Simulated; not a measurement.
Debugging a scan of ordered alloys across composition of Li-Ti mixtures (the Python package of the program (0.2.0)).

`li.py`
```python
from collections import Counter
import warnings

import dft as az
import numpy as np
from tabulate import tabulate


def bcc(A, a):
    return (
        az.Lattice.bcc(a)
        .space_group(229)
        .atom(A, [0, 0, 0])
        .primitive()
    )

A_FIRST, A_LAST = 3.51, 3.28


def compute(name, crystal):
    calc = (
        crystal
        .functional('r2SCAN')
        .basis(550)
        .scf(tolerance=1e-08)
        .kpoints(spacing=0.3)
        .occupations('fermi_dirac', width=0.1)
        .band_table()
    )
    calc = calc.relax(force_tolerance=0.02, max_steps=30, fix_cell=['shape'])
    return calc.run(threads=1)


def volume_per_atom(outcome):
    return abs(np.linalg.det(outcome.lattice.cell_ang)) / len(outcome.lattice.sites)


def counts(outcome):
    return Counter(site.symbol for site in outcome.lattice.sites)

warnings.simplefilter('ignore')

phases = {}
for k in range(2 + 1):
    a = A_FIRST + (A_LAST - A_FIRST) * k / 2
    cell = bcc('Li', a).conventional().resolved()
    sites = [site.position for site in cell.sites if site.symbol == 'Li']
    for position in sites[:k]:
        cell = cell.substitution('Ti', at=position, replaces='Li')
    phases[f'Li{2 - k}Ti{k}'] = cell.resolved()

done = {}
for name, crystal in phases.items():
    done[name] = compute(name, crystal)
    print(f'{name}: {done[name].report["energy_sigma0_ev"]:.4f} eV, {len(done[name].lattice.sites)} atoms')

# x is the share of the second element on the mixed sites; both end members stand on this same lattice
x = {name: counts(o)['Ti'] / (counts(o)['Li'] + counts(o)['Ti']) for name, o in done.items()}
first, last = min(x, key=x.get), max(x, key=x.get)
energy = {name: o.report['energy_sigma0_ev'] / len(o.lattice.sites) for name, o in done.items()}
volume = {name: volume_per_atom(o) for name, o in done.items()}
rows = []
for name in sorted(done, key=x.get):
    line = lambda table: (1 - x[name]) * table[first] + x[name] * table[last]
    rows.append((name, x[name], 1000 * (energy[name] - line(energy)), volume[name], 100 * (volume[name] / line(volume) - 1)))
print(tabulate(rows, headers=['cell', 'x(Ti)', 'E_mix (meV/atom)', 'V (A^3/atom)', 'excess V (%)'], floatfmt='.4f', tablefmt='simple'))
```

```console
$ python li.py
Traceback (most recent call last):
  File "li.py", line 54, in <module>
    done[name] = compute(name, crystal)
                 ~~~~~~~^^^^^^^^^^^^^^^
  File "li.py", line 23, in compute
    .functional('r2SCAN')
     ^^^^^^^^^^
AttributeError: 'Crystal' object has no attribute 'functional'
$ echo $?
1
```

Why does it end like this?

The fault: settings are called on the crystal, without .calculation(). Mended:

```diff
--- before
+++ after
@@ -21,3 +21,3 @@
     calc = (
-        crystal
+        crystal.calculation()
         .functional('r2SCAN')
```

After the fix:

```console
$ python li.py
Li2Ti0: -410.2723 eV, 2 atoms
Li1Ti1: -2708.3656 eV, 2 atoms
Li0Ti2: -5008.4776 eV, 2 atoms
cell      x(Ti)    E_mix (meV/atom)    V (A^3/atom)    excess V (%)
------  -------  ------------------  --------------  --------------
Li2Ti0   0.0000              0.0000         20.9799          0.0000
Li1Ti1   0.5000            504.6735         16.0015        -16.3467
Li0Ti2   1.0000              0.0000         17.2768          0.0000
```

Reading the output:
- Total energies depend on the potentials; only differences at equal settings carry meaning.
- Spin is left out of this run.
- For the metals among these phases the mesh is modest: differences between phases can be off by up to 40 meV an atom.
- The program warned that this SCF threshold is loose for forces or stresses.
- Atoms and volume are relaxed with the cell's shape held, which in cells of lower than cubic symmetry can hide stresses and shift volumes.
- These are small ordered cells, with both end members on the same lattice, which need not be their own; they aren't random solutions. Differences under about 40 meV an atom lie within the error of mesh and functional.
- The cells are prototypes set up for this calculation and needn't exist.
- The script silences warnings, which a real study should read.
- Hardware and time: 25 s on 1 thread of Arm Neoverse V2 (shared host), peak memory 0.48 GiB.
